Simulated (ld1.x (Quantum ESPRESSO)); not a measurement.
# Pseudopotential generation for terbium: RRKJ, PBEsol

Do these settings give a usable potential? It is generated, then checked for transferability, scattering, ghosts and hardness.

Method: ld1.x (Quantum ESPRESSO) 7.5, PBEsol, scalar-relativistic.

### 1 The atom and the settings

The settings as typed:

```json
{"element": "terbium (Tb, Z = 65)", "type": "norm-conserving RRKJ (Kleinman–Bylander form)", "frozen core": "[Xe]", "valence charge": "11", "reference configuration": "4f9 5d0 6s2 6p0", "partial waves": "6p (bound, empty): rc 4.20 bohr; 5d (bound, empty): rc 2.10 bohr; 4f (bound): rc 0.65 bohr; 6s (bound): rc 2.55 bohr", "local potential": "the s channel", "core correction": "not asked for"}
```

The outer shells as boxes (Hund's rule for the drawing; the calculation is spin-unpolarised):

```
[Xe] core
4f [↑↓][↑↓][↑ ][↑ ][↑ ][↑ ][↑ ]
5d [  ][  ][  ][  ][  ]
6s [↑↓]
6p [  ][  ][  ]
```

The nodes and maxima of the atom's own shells, from an earlier all-electron run, set the scale for the radii.

All-electron outer shells of the reference configuration (PBEsol, scalar-relativistic, ld1.x):

```csv
shell,level (eV),outermost node (bohr),outermost maximum (bohr)
5s,-47.52,0.64,1.18
5p,-24.85,0.69,1.35
6s,-3.72,1.60,3.49
4f,-3.07,–,0.56
5d,-1.32,0.78,2.12
6p,-1.15,1.96,4.83
```

### 2 Generation

Tb.in reads:

```
 &input
   title='Tb', zed=65., rel=1, dft='PBESOL', iswitch=3,
   config='[Xe] 4f9 5d0 6s2 6p0',
   nld=4, rlderiv=4.55, eminld=-2.0, emaxld=5.0, deld=0.02
 /
 &inputp
   pseudotype=2, tm=.false., lloc=0,
   nlcc=.false.,
   file_pseudopw='Tb.UPF', file_wfcaegen='ae.wfc', file_wfcncgen='nc.wfc', file_beta='beta', file_chi='chi'
 /
4
6P  2  1   0.00   0.00  4.20  4.20  0.0
5D  3  2   0.00   0.00  2.10  2.10  0.0
4F  4  3   9.00   0.00  0.65  0.65  0.0
6S  1  0   2.00   0.00  2.55  2.55  0.0
 &test
   configts(1)='4f9 5d0 6s2 6p0'
 /
```

Started as:

```sh
$ ld1.x < Tb.in > Tb.out
```

Output in Tb.out (without the banner and most projector matrices):

```text
     Program LD1 v.7.5
     --------------------------- All-electron run ----------------------------

     Tb
     scalar relativistic calculation

     atomic number is 65.00
     dft =PBESOL   lsd =0 sic =0 latt =0  beta=0.20 tr2=1.0E-14
     Exchange-correlation= PBESOL
                           (   1   4  10   8   0   0   0)
     mesh =1263 r(mesh) =  99.54529 a.u. xmin = -7.00 dx = 0.01250
     1 Ry =  13.60569312 eV, c = 137.03599908

     n l     nl                  e(Ry)          e(Ha)          e(eV)
     1 0     1S 1( 2.00)     -3810.2350     -1905.1175    -51840.8878
     2 0     2S 1( 2.00)      -631.6364      -315.8182     -8593.8515
     2 1     2P 1( 6.00)      -561.3078      -280.6539     -7636.9822
     3 0     3S 1( 2.00)      -140.0765       -70.0382     -1905.8378
     3 1     3P 1( 6.00)      -118.3920       -59.1960     -1610.8054
     4 0     4S 1( 2.00)       -27.7230       -13.8615      -377.1910
     4 1     4P 1( 6.00)       -20.5838       -10.2919      -280.0573
     3 2     3D 1(10.00)       -90.1344       -45.0672     -1226.3415
     5 0     5S 1( 2.00)        -3.4927        -1.7464       -47.5212
     5 1     5P 1( 6.00)        -1.8267        -0.9134       -24.8539
     4 2     4D 1(10.00)       -10.7896        -5.3948      -146.8005
     4 3     4F 1( 9.00)        -0.2258        -0.1129        -3.0716
     5 2     5D 1( 0.00)        -0.0969        -0.0484        -1.3183
     6 0     6S 1( 2.00)        -0.2736        -0.1368        -3.7225
     6 1     6P 1( 0.00)        -0.0848        -0.0424        -1.1538

     final scf error:  7.7E-15 reached in  30 iterations

     Etot =  -23410.029872 Ry,  -11705.014936 Ha, -318509.682433 eV

     Ekin =   25196.564765 Ry,   12598.282382 Ha,  342816.727942 eV
     Encl =  -57221.323930 Ry,  -28610.661965 Ha, -778535.773482 eV
     Eh   =    9118.586760 Ry,    4559.293380 Ha,  124064.693169 eV
     Exc  =    -503.857466 Ry,    -251.928733 Ha,   -6855.330061 eV

     normalization and overlap integrals

     s(1S/1S) =  1.000000  <r> =   0.0215  <r2> =    0.0006  r(max) =   0.0136
     s(2S/2S) =  1.000000  <r> =   0.0915  <r2> =    0.0099  r(max) =   0.0772
     s(2P/2P) =  1.000000  <r> =   0.0809  <r2> =    0.0080  r(max) =   0.0632
     s(3S/3S) =  1.000000  <r> =   0.2395  <r2> =    0.0655  r(max) =   0.2205
     s(3P/3P) =  1.000000  <r> =   0.2382  <r2> =    0.0657  r(max) =   0.2150
     s(4S/4S) =  1.000000  <r> =   0.5416  <r2> =    0.3311  r(max) =   0.5031
     s(4P/4P) =  1.000000  <r> =   0.5738  <r2> =    0.3746  r(max) =   0.5289
     s(3D/3D) =  1.000000  <r> =   0.2166  <r2> =    0.0551  r(max) =   0.1761
     s(5S/5S) =  1.000000  <r> =   1.3263  <r2> =    1.9821  r(max) =   1.1772
     s(5P/5P) =  1.000000  <r> =   1.5733  <r2> =    2.8235  r(max) =   1.3507
     s(4D/4D) =  1.000000  <r> =   0.6239  <r2> =    0.4521  r(max) =   0.5491
     s(4F/4F) =  1.000000  <r> =   0.9100  <r2> =    1.1640  r(max) =   0.5561
     s(5D/5D) =  1.000000  <r> =   3.4268  <r2> =   15.0841  r(max) =   2.1183
     s(6S/6S) =  1.000000  <r> =   4.1444  <r2> =   19.5540  r(max) =   3.4925
     s(6P/6P) =  1.000000  <r> =   5.9048  <r2> =   40.3329  r(max) =   4.8337

     ------------------------ End of All-electron run ------------------------

     --------------------- Generating NC pseudopotential ---------------------

      Generating local pot.: lloc=0, matching radius rcloc =   2.5500

      Wfc   6P  rcut= 4.160  Estimated cut-off energy=        9.90 Ry
      This function has    0 nodes for 0 < r <    4.160

      Wfc   5D  rcut= 2.118  Estimated cut-off energy=       51.15 Ry
      This function has    0 nodes for 0 < r <    2.118

      Wfc   4F  rcut= 0.654  Estimated cut-off energy=      683.22 Ry
      This function has    0 nodes for 0 < r <    0.654

     ------------------- End of pseudopotential generation -------------------

     [... the all-electron block is printed once more ...]


     Computing logarithmic derivative in   4.56940
     Message from routine compute phi:
     negative determinant

      ld=  -0.161115 f2ae  0.086743 faenor  0.558696
     Message from routine run_pseudo:
     Warning: convergence not achieved
     Computing logarithmic derivative in   4.56940
     Computing the partial wave expansion
       no projector for channel:   0
     R is outside the sphere for l=    1 j= 0.00
     R is outside the sphere for l=    2 j= 0.00
     R is outside the sphere for l=    3 j= 0.00

     ---------------------- Testing the pseudopotential ----------------------

     Tb
     scalar relativistic calculation

     atomic number is 65.00   valence charge is 11.00
     dft =PBESOL   lsd =0 sic =0 latt =0  beta=0.20 tr2=1.0E-14
     mesh =1263 r(mesh) =  99.54529 xmin = -7.00 dx = 0.01250

     n l     nl             e AE (Ry)        e PS (Ry)    De AE-PS (Ry)
     4 3     4F   1( 9.00)       -0.22576       -0.22576        0.00000
     3 2     5D   1( 0.00)       -0.09690       -0.09690       -0.00000
     1 0     6S   1( 2.00)       -0.27360       -0.27360       -0.00000
     2 1     6P   1( 0.00)       -0.08480       -0.08480        0.00000

     eps = 2.5E-10  iter =201

     Etot =  -23410.029872 Ry,  -11705.014936 Ha, -318509.682433 eV
     Etotps =   -93.496286 Ry,     -46.748143 Ha,   -1272.081778 eV

     Ekin =     333.592197 Ry,     166.796099 Ha,    4538.753065 eV
     Encl =    -187.448609 Ry,     -93.724305 Ha,   -2550.368252 eV
     Ehrt =      95.686467 Ry,      47.843234 Ha,    1301.880711 eV
     Ecxc =     -15.607939 Ry,      -7.803970 Ha,    -212.356833 eV
     Epseu=    -319.718402 Ry,    -159.859201 Ha,   -4349.990469 eV

     ---------------------- End of pseudopotential test ----------------------
```

Run time: 5 s. Hardware: 1 thread of Neoverse-N1, shared host. This counts the later configuration tests of the new file too.

Partial waves on a coarse radial grid (AE all-electron, PS pseudo):

| r (bohr) | 4f AE | 4f PS | 5d AE | 5d PS |
| --- | --- | --- | --- | --- |
| 0.210 | 0.4348 | 0.2707 | 0.0717 | 0.0033 |
| 0.420 | 0.9876 | 1.0492 | -0.2022 | 0.0252 |
| 0.630 | 1.0493 | 1.0496 | -0.1389 | 0.0791 |
| 0.840 | 0.9130 | 0.9130 | 0.0583 | 0.1668 |
| 1.050 | 0.7489 | 0.7489 | 0.2412 | 0.2760 |
| 1.260 | 0.6047 | 0.6047 | 0.3746 | 0.3834 |
| 1.470 | 0.4874 | 0.4874 | 0.4610 | 0.4667 |
| 1.680 | 0.3944 | 0.3944 | 0.5114 | 0.5160 |
| 1.890 | 0.3211 | 0.3211 | 0.5362 | 0.5376 |
| 2.100 | 0.2632 | 0.2632 | 0.5437 | 0.5437 |
| 2.310 | 0.2174 | 0.2174 | 0.5402 | 0.5402 |
| 2.520 | 0.1810 | 0.1810 | 0.5297 | 0.5297 |
| 2.730 | 0.1519 | 0.1519 | 0.5154 | 0.5154 |
| 2.940 | 0.1284 | 0.1284 | 0.4989 | 0.4989 |
| 3.150 | 0.1094 | 0.1094 | 0.4814 | 0.4814 |
| 3.360 | 0.0938 | 0.0938 | 0.4633 | 0.4633 |
| 3.570 | 0.0809 | 0.0809 | 0.4448 | 0.4448 |
| 3.780 | 0.0701 | 0.0701 | 0.4262 | 0.4262 |
| 3.990 | 0.0609 | 0.0609 | 0.4074 | 0.4074 |
| 4.200 | 0.0532 | 0.0532 | 0.3886 | 0.3886 |
| 4.410 | 0.0465 | 0.0465 | 0.3699 | 0.3699 |
| 4.620 | 0.0408 | 0.0408 | 0.3513 | 0.3513 |
| 4.830 | 0.0358 | 0.0358 | 0.3330 | 0.3330 |
| 5.040 | 0.0315 | 0.0315 | 0.3150 | 0.3150 |
| 5.250 | 0.0277 | 0.0277 | 0.2974 | 0.2974 |
| 5.460 | 0.0244 | 0.0244 | 0.2803 | 0.2803 |

### 3 Configuration tests

Tb.test.in reads:

```
 &input
   title='Tb', zed=65., rel=1, dft='PBESOL', iswitch=2,
   config='[Xe] 4f9 5d0 6s2 6p0'
 /
 &test
   file_pseudo='Tb.UPF', nconf=8,
   configts(1)='4f9 5d0 6s2 6p0',
   configts(2)='4f9 5d0 6s1 6p0',
   configts(3)='4f9 5d0 6s0 6p0',
   configts(4)='4f8 5d0 6s0 6p0',
   configts(5)='4f9 5d0 6s1 6p1',
   configts(6)='4f8 5d1 6s2 6p0',
   configts(7)='4f8 5d1 6s1 6p0',
   configts(8)='4f7 5d0 6s0 6p0'
 /
```

Started as:

```sh
$ ld1.x < Tb.test.in > Tb.test.out
```

Tb.test.out, the pseudopotential blocks, each with the warnings that came before it:

```text
     Warning: convergence not achieved
     ---------------------- Testing the pseudopotential ----------------------

     Tb
     scalar relativistic calculation

     atomic number is 65.00   valence charge is 11.00
     dft =PBESOL   lsd =0 sic =0 latt =0  beta=0.20 tr2=1.0E-14
     mesh =1263 r(mesh) =  99.54529 xmin = -7.00 dx = 0.01250

     n l     nl             e AE (Ry)        e PS (Ry)    De AE-PS (Ry)
     4 3     4F   1( 9.00)       -0.22576       -0.22576        0.00000
     3 2     5D   1( 0.00)       -0.09690       -0.09690       -0.00000
     1 0     6S   1( 2.00)       -0.27360       -0.27360       -0.00000
     2 1     6P   1( 0.00)       -0.08480       -0.08480        0.00000

     eps = 1.2E-10  iter =201

     Etot =  -23410.029872 Ry,  -11705.014936 Ha, -318509.682433 eV
     Etotps =   -93.496286 Ry,     -46.748143 Ha,   -1272.081774 eV

     Ekin =     333.592197 Ry,     166.796099 Ha,    4538.753063 eV
     Encl =    -187.448609 Ry,     -93.724304 Ha,   -2550.368249 eV
     Ehrt =      95.686467 Ry,      47.843234 Ha,    1301.880708 eV
     Ecxc =     -15.607939 Ry,      -7.803970 Ha,    -212.356833 eV
     Epseu=    -319.718402 Ry,    -159.859201 Ha,   -4349.990463 eV

     ---------------------- End of pseudopotential test ----------------------

     Warning: convergence not achieved
     ---------------------- Testing the pseudopotential ----------------------

     Tb
     [...]
     n l     nl             e AE (Ry)        e PS (Ry)    De AE-PS (Ry)
     4 3     4F   1( 9.00)       -0.69342       -0.68961       -0.00380
     3 2     5D   1( 0.00)       -0.51242       -0.50906       -0.00336
     1 0     6S   1( 1.00)       -0.64166       -0.64015       -0.00151
     2 1     6P   1( 0.00)       -0.39401       -0.39427        0.00025

     eps = 1.4E-11  iter =201

     Etot =  -23409.575763 Ry,  -11704.787881 Ha, -318503.503969 eV
     Etotps =   -93.042264 Ry,     -46.521132 Ha,   -1265.904486 eV
     dEtot_ae =       0.454109 Ry
     dEtot_ps =       0.454022 Ry,   Delta E=       0.000086 Ry

     [...]
     ---------------------- End of pseudopotential test ----------------------

     ---------------------- Testing the pseudopotential ----------------------

     Tb
     [...]
     n l     nl             e AE (Ry)        e PS (Ry)    De AE-PS (Ry)
     4 3     4F   1( 9.00)       -1.23856       -1.23981        0.00125
     3 2     5D   1( 0.00)       -0.99389       -0.97032       -0.02357  !
     1 0     6S   1( 0.00)       -1.04021       -1.00526       -0.03495  !
     2 1     6P   1( 0.00)       -0.72765       -0.69461       -0.03304  !

     eps = 9.9E-17  iter = 14

     Etot =  -23408.736860 Ry,  -11704.368430 Ha, -318492.090118 eV
     Etotps =   -92.217033 Ry,     -46.108516 Ha,   -1254.676647 eV
     dEtot_ae =       1.293011 Ry
     dEtot_ps =       1.279253 Ry,   Delta E=       0.013758 Ry

     [...]
     ---------------------- End of pseudopotential test ----------------------

     Warning: n=1, l=0 expected 0 nodes, found 1
     Warning: n=4, l=3 expected 0 nodes, found 1
     ---------------------- Testing the pseudopotential ----------------------

     Tb
     [...]
     n l     nl             e AE (Ry)        e PS (Ry)    De AE-PS (Ry)
     4 3     4F   1( 8.00)       -2.51896       -2.91100        0.39204  !
     3 2     5D   1( 0.00)       -1.81811       -1.84764        0.02953  !
     1 0     6S   1( 0.00)       -1.66302       -1.92463        0.26161  !
     2 1     6P   1( 0.00)       -1.25860       -1.19011       -0.06849  !

     eps = 1.4E-15  iter =  9

     Etot =  -23406.874176 Ry,  -11703.437088 Ha, -318466.747008 eV
     Etotps =   -90.168171 Ry,     -45.084085 Ha,   -1226.800464 eV
     dEtot_ae =       3.155696 Ry
     dEtot_ps =       3.328115 Ry,   Delta E=      -0.172419 Ry

     [...]
     ---------------------- End of pseudopotential test ----------------------

     Warning: convergence not achieved
     ---------------------- Testing the pseudopotential ----------------------

     Tb
     [...]
     n l     nl             e AE (Ry)        e PS (Ry)    De AE-PS (Ry)
     4 3     4F   1( 9.00)       -0.32858       -0.33702        0.00844  !
     3 2     5D   1( 0.00)       -0.17156       -0.17123       -0.00033
     1 0     6S   1( 1.00)       -0.33002       -0.32911       -0.00091
     2 1     6P   1( 1.00)       -0.13144       -0.13106       -0.00038

     eps = 6.9E-11  iter =201

     Etot =  -23409.836245 Ry,  -11704.918123 Ha, -318507.048011 eV
     Etotps =   -93.302800 Ry,     -46.651400 Ha,   -1269.449261 eV
     dEtot_ae =       0.193626 Ry
     dEtot_ps =       0.193486 Ry,   Delta E=       0.000140 Ry

     [...]
     ---------------------- End of pseudopotential test ----------------------

     Warning: convergence not achieved
     ---------------------- Testing the pseudopotential ----------------------

     Tb
     [...]
     n l     nl             e AE (Ry)        e PS (Ry)    De AE-PS (Ry)
     4 3     4F   1( 8.00)       -0.66181       -0.83261        0.17080  !
     3 2     5D   1( 1.00)       -0.17974       -0.17750       -0.00224
     1 0     6S   1( 2.00)       -0.30987       -0.30770       -0.00218
     2 1     6P   1( 0.00)       -0.09648       -0.07997       -0.01651  !

     eps = 3.1E-12  iter =201

     Etot =  -23409.727137 Ry,  -11704.863568 Ha, -318505.563513 eV
     Etotps =   -93.102631 Ry,     -46.551316 Ha,   -1266.725833 eV
     dEtot_ae =       0.302735 Ry
     dEtot_ps =       0.393654 Ry,   Delta E=      -0.090919 Ry

     [...]
     ---------------------- End of pseudopotential test ----------------------

     Warning: convergence not achieved
     ---------------------- Testing the pseudopotential ----------------------

     Tb
     [...]
     n l     nl             e AE (Ry)        e PS (Ry)    De AE-PS (Ry)
     4 3     4F   1( 8.00)       -1.13323       -1.32202        0.18879  !
     3 2     5D   1( 1.00)       -0.61526       -0.62192        0.00666  !
     1 0     6S   1( 1.00)       -0.69272       -0.70473        0.01201  !
     2 1     6P   1( 0.00)       -0.42253       -0.39959       -0.02294  !

     eps = 1.0E-10  iter =201

     Etot =  -23409.229536 Ry,  -11704.614768 Ha, -318498.793315 eV
     Etotps =   -92.601312 Ry,     -46.300656 Ha,   -1259.905027 eV
     dEtot_ae =       0.800335 Ry
     dEtot_ps =       0.894974 Ry,   Delta E=      -0.094639 Ry

     [...]
     ---------------------- End of pseudopotential test ----------------------

     ---------------------- Testing the pseudopotential ----------------------

     Tb
     [...]
     n l     nl             e AE (Ry)        e PS (Ry)    De AE-PS (Ry)
     4 3     4F   1( 7.00)       -3.99828       -4.80752        0.80924  !
     3 2     5D   1( 0.00)       -2.75991       -2.85111        0.09120  !
     1 0     6S   1( 0.00)       -2.36491       -2.36491        0.00000
     2 1     6P   1( 0.00)       -1.87586       -1.78780       -0.08806  !

     eps = 3.8E-16  iter =  9

     Etot =  -23403.627199 Ry,  -11701.813599 Ha, -318422.569633 eV
     Etotps =   -86.322211 Ry,     -43.161106 Ha,   -1174.473514 eV
     dEtot_ae =       6.402673 Ry
     dEtot_ps =       7.174075 Ry,   Delta E=      -0.771402 Ry

     [...]
     ---------------------- End of pseudopotential test ----------------------
```

The tests as a table, with energies relative to 4f9 5d0 6s2 6p0. A star marks tests that logged a warning.

```tsv
valence configuration	charge	ΔE all-electron (eV)	error AE − PS (meV)
4f9 5d0 6s1 6p0 *	+1	6.178	+1.2
4f9 5d0 6s0 6p0	+2	17.592	+187
4f8 5d0 6s0 6p0 *	+3	42.935	-2346
4f9 5d0 6s1 6p1 *	0	2.634	+1.9
4f8 5d1 6s2 6p0 *	0	4.119	-1237
4f8 5d1 6s1 6p0 *	+1	10.889	-1288
4f7 5d0 6s0 6p0	+4	87.113	-10495
```

### 4 Logarithmic derivatives

Taken from the files of the generation run. The phase is arctan(r·u′/u) with u = r·R, unwrapped, with energies in Ry. A pole is an energy at which the radial function vanishes at the test radius. The pseudo phase is shifted by a multiple of π to meet the all-electron one at the reference energy. Levels narrower than the energy grid can be missing from the poles. The last column is the largest difference on the grid between −1 and +1 Ry.

| channel | radius (bohr) | reference (Ry) | poles AE | poles PS | window around the reference with phases within 0.05 rad (Ry) | largest difference near zero (rad) |
| --- | --- | --- | --- | --- | --- | --- |
| s | 4.57 | -0.27 | 0.16, 2.83 | 0.14, 1.07, 3.57 | below 0.4 | 2.556 |
| p | 4.57 | -0.08 | -1.83, 0.73, 3.61 | 0.70, 3.14 | -1.8 to 1.3 | 0.014 |
| d | 4.57 | -0.10 | 0.06, 1.88 | 0.06, 2.04 | below 0.6 | 0.208 |
| f | 4.57 | -0.23 | -0.23, 1.46, 3.75 | -0.23, 1.79 | below 0.4 | 0.346 |

Phases (rad) along the scan:

| E (Ry) | s AE | s PS | d AE | d PS |
| --- | --- | --- | --- | --- |
| -2.00 | 1.397 | 1.397 | 1.413 | 1.414 |
| -1.52 | 1.361 | 1.361 | 1.389 | 1.389 |
| -1.04 | 1.286 | 1.285 | 1.348 | 1.348 |
| -0.56 | 0.950 | 0.947 | 1.246 | 1.246 |
| -0.08 | -1.379 | -1.383 | -1.025 | -1.024 |
| 0.40 | -1.667 | -1.706 | -1.905 | -1.893 |
| 0.88 | -1.885 | -4.441 | -3.764 | -3.556 |
| 1.36 | -3.434 | -4.875 | -4.566 | -4.529 |
| 1.84 | -4.496 | -5.678 | -4.705 | -4.678 |
| 2.32 | -4.642 | -7.567 | -4.795 | -4.755 |
| 2.80 | -4.709 | -7.755 | -4.937 | -4.833 |
| 3.28 | -4.762 | -7.825 | -6.137 | -4.995 |
| 3.76 | -4.826 | -7.872 | -7.627 | -6.351 |
| 4.24 | -4.973 | -7.918 | -7.769 | -7.598 |
| 4.72 | -6.409 | -7.991 | -7.828 | -7.745 |

### 5 Cutoff and ghost test in a Bessel basis

This step uses the generator's waves and projectors in a separate script. Basis: spherical Bessel functions vanishing at 20 bohr, q² up to the cutoff; potential fixed at the reference.

Even at 400 Ry an occupied level stays 13 mRy from its reference, so no cutoffs are read. The ghost test is not conclusive.

### 6 Outcome

| quantity | value |
| --- | --- |
| cutoffs | not determined |
| bound ghosts | not determined |
| largest test error (AE − PS) | -10495 meV, for 4f7 5d0 6s0 6p0 |
| largest phase difference near zero energy, channels read | 2.556 rad |

In words: The worst unpolarised test, 4f7 5d0 6s0 6p0, is off by 10495 meV on 87.1 eV; by total energies transferability rates as poor. That test lies far up in energy; among those under 40 eV, nearer to bonding, the largest error is 1288 meV. Even at 400 Ry an occupied level stays 13 mRy from its reference, so no cutoffs are read. Ghosts could not be judged. Of the channels read, s scatters worst near zero energy, by up to 2.56 rad. The pseudo curves have a pole with no partner nearby in the atom's: s at 1.07 Ry. At positive energy that is a spurious or a displaced resonance. These are tests on the free atom; a crystal test is still owed.
